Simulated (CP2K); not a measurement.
**CH6GeSi (SMILES [CH2]1[SiH2][GeH2]1): GFN2-xTB**

What is the vertical ionisation energy of CH6GeSi at GFN2-xTB? 

The results are computed with CP2K 2026.2.

5 further runs of the same task are left out: 5 set aside as unsound or not needed.

**1. Starting point**

CH6GeSi has 9 atoms, charge 0, and is taken as a singlet. As SMILES, `[CH2]1[SiH2][GeH2]1`. The shape is that of a PBE0-D4/def2-TZVP optimisation.

Bond lengths: C1–Si2 1.880 Å, C1–Ge3 2.007 Å, Si2–Ge3 2.297 Å, C1–H4 1.087 Å, C1–H5 1.087 Å, Si2–H6 1.482 Å, Si2–H7 1.482 Å, Ge3–H8 1.529 Å, Ge3–H9 1.529 Å. Some angles: C1–Si2–Ge3 56.4°, Si2–C1–Ge3 72.4°, C1–Ge3–Si2 51.3°, C1–Si2–H6 117.1°, C1–Si2–H7 117.1°, Ge3–Si2–H6 121.0°, Ge3–Si2–H7 120.9°, Si2–C1–H4 117.9°, Si2–C1–H5 117.9°, Ge3–C1–H4 115.8°.

**2. A single-point energy at GFN2-xTB**

Input file calc.inp:

```
&GLOBAL
    PROJECT calc
    RUN_TYPE ENERGY
    PRINT_LEVEL MEDIUM
&END GLOBAL

&FORCE_EVAL
    METHOD QUICKSTEP
    &DFT
        &QS
            METHOD XTB
            EPS_DEFAULT 1.0E-10
            &XTB
                GFN_TYPE TBLITE
                &TBLITE
                    METHOD GFN2
                &END TBLITE
                CHECK_ATOMIC_CHARGES F
            &END XTB
        &END QS
        &POISSON
            PERIODIC NONE
            POISSON_SOLVER ANALYTIC
        &END POISSON
        &SCF
            SCF_GUESS ATOMIC
            EPS_SCF 1.0E-06
            MAX_SCF 150
            ADDED_MOS 2
            &DIAGONALIZATION
                ALGORITHM STANDARD
            &END DIAGONALIZATION
            &MIXING
                METHOD DIRECT_P_MIXING
                ALPHA 0.4
            &END MIXING
            &SMEAR ON
                METHOD FERMI_DIRAC
                ELECTRONIC_TEMPERATURE [K] 300
            &END SMEAR
        &END SCF
        &PRINT
            &MOMENTS
                PERIODIC F
                REFERENCE COM
                MAX_MOMENT 1
            &END MOMENTS
            &MO ON
                ENERGIES T
                OCCUPATION_NUMBERS T
                NDIGITS 6
                &EACH
                    QS_SCF 0
                &END EACH
                ADD_LAST NUMERIC
            &END MO
            &HIRSHFELD OFF
            &END HIRSHFELD
        &END PRINT
    &END DFT
    &SUBSYS
        &CELL
            ABC 19.7 20.6 19.8
            PERIODIC NONE
        &END CELL
        &COORD
            C      8.921850    10.457200     8.953400
            Si    10.536050    11.254600     9.495700
            Ge     9.607850     9.427000    10.532800
            H      8.001050    11.011700     9.114200
            H      8.910950     9.921800     8.007600
            H     10.450650    12.602400    10.106000
            H     11.698950    11.106500     8.589100
            H     10.047950     7.997600    10.215700
            H      8.750150     9.550800    11.792400
        &END COORD
    &END SUBSYS
&END FORCE_EVAL
```

On the command line:

```sh
$ OMP_NUM_THREADS=1 cp2k.psmp calc.inp > calc.out
```

Standard output:

```text
CP2K| version string:                                       CP2K version 2026.2
[...]
 GLOBAL| Method name                                                        CP2K
[...]
 GLOBAL| Run type                                                         ENERGY
[...]
                             - Atoms:                                          9
[...]
                             - Spherical basis functions:                     28
[...]
 Number of electrons:                                                         18
[...]
  *** SCF run converged in    23 steps ***
[...]
  Fermi energy:                                                -0.24634682181834
[...]
 TB_DIPOLE| Moment [Debye]          0.90132925       0.40306102       0.34488750
 TB_DIPOLE| Derivative [a.u.]       0.00000000       0.00000000       0.00000000
[...]
 ENERGY| Total FORCE_EVAL ( QS ) energy [hartree]             -8.775469771180289
[...]
```

Run time: 0.24 s. Hardware: 1 thread of Arm Neoverse V2, shared host.

**3. The doublet cation at the same level**

Input file qs.inp:

```
&GLOBAL
   PROJECT qs
   RUN_TYPE ENERGY
   PRINT_LEVEL MEDIUM
&END GLOBAL
&FORCE_EVAL
   METHOD QUICKSTEP
   &DFT
      CHARGE 1
      MULTIPLICITY 2
      UKS T
      &QS
         METHOD XTB
         EPS_DEFAULT 1.0E-10
         &XTB
            GFN_TYPE TBLITE
            &TBLITE
               METHOD GFN2
            &END TBLITE
            CHECK_ATOMIC_CHARGES F
         &END XTB
      &END QS
      &POISSON
         PERIODIC NONE
         POISSON_SOLVER ANALYTIC
      &END POISSON
      &SCF
         SCF_GUESS ATOMIC
         EPS_SCF 1.0E-06
         MAX_SCF 150
         ADDED_MOS 2
         &DIAGONALIZATION
            ALGORITHM STANDARD
         &END DIAGONALIZATION
         &MIXING
            METHOD DIRECT_P_MIXING
            ALPHA 0.4
         &END MIXING
         &SMEAR ON
            METHOD FERMI_DIRAC
            ELECTRONIC_TEMPERATURE [K] 300
            FIXED_MAGNETIC_MOMENT 1.0
         &END SMEAR
      &END SCF
      &PRINT
         &MOMENTS
            PERIODIC F
            REFERENCE COM
            MAX_MOMENT 1
         &END MOMENTS
         &MO ON
            ENERGIES T
            OCCUPATION_NUMBERS T
            NDIGITS 6
            &EACH
               QS_SCF 0
            &END EACH
            ADD_LAST NUMERIC
         &END MO
         &HIRSHFELD OFF
         &END HIRSHFELD
      &END PRINT
   &END DFT
   &SUBSYS
      &CELL
         ABC 19.7 20.6 19.8
         PERIODIC NONE
      &END CELL
      &COORD
         C      8.921850    10.457200     8.953400
         Si    10.536050    11.254600     9.495700
         Ge     9.607850     9.427000    10.532800
         H      8.001050    11.011700     9.114200
         H      8.910950     9.921800     8.007600
         H     10.450650    12.602400    10.106000
         H     11.698950    11.106500     8.589100
         H     10.047950     7.997600    10.215700
         H      8.750150     9.550800    11.792400
      &END COORD
   &END SUBSYS
&END FORCE_EVAL
```

On the command line:

```sh
$ OMP_NUM_THREADS=1 cp2k.psmp -i qs.inp > qs.out 2>&1
```

Standard output:

```text
CP2K| version string:                                       CP2K version 2026.2
[...]
 GLOBAL| Method name                                                        CP2K
[...]
 GLOBAL| Run type                                                         ENERGY
[...]
                             - Atoms:                                          9
[...]
                             - Spherical basis functions:                     28
[...]
 Number of electrons:                                                          9
[...]
 *** WARNING in qs_mo_occupation.F:754 :: Fermi-Dirac smearing includes ***
 *** the last MO => Add more MOs for proper smearing.                   ***
 *** WARNING in qs_mo_occupation.F:754 :: Fermi-Dirac smearing includes ***
 *** the last MO => Add more MOs for proper smearing.                   ***
[...]
  *** SCF run converged in    22 steps ***
[...]
  Fermi energy:                                                -0.51585885180695
[...]
 TB_DIPOLE| Moment [Debye]          1.08703980       2.28314785      -1.35515627
 TB_DIPOLE| Derivative [a.u.]       0.00000000       0.00000000       0.00000000
[...]
 ENERGY| Total FORCE_EVAL ( QS ) energy [hartree]             -8.333198693886354
[...]
```

Wall time 0.24 s (1 thread of Arm Neoverse V2, shared host).

**4. Outcome**

At GFN2-xTB:

| quantity | value |
| --- | --- |
| singlet CH6GeSi: total energy | -8.77547 Eh |
| singlet CH6GeSi: dipole moment (from atomic charges alone) | 1.05 D |
| singlet CH6GeSi: HOMO energy | -9.20 eV |
| singlet CH6GeSi: LUMO energy | -5.81 eV |
| singlet CH6GeSi: HOMO–LUMO gap | 3.39 eV |
| singlet CH6GeSi: dispersion energy | -12.94 kJ/mol |
| doublet cation: total energy | -8.33320 Eh |
| doublet cation: HOMO energy (highest over α and β) | -15.15 eV |
| doublet cation: LUMO energy (lowest over α and β) | -14.88 eV |
| doublet cation: dispersion energy | -9.75 kJ/mol |
| vertical ionisation energy (to the doublet cation) | 12.035 eV |

In words: Removing an electron at fixed nuclei costs 12.03 eV (278 kcal/mol). No empirical shift is applied, and without it xTB methods put this difference several eV too high. The dipole (singlet CH6GeSi) comes from point charges on the atoms alone, without atomic dipoles, so it is partial.
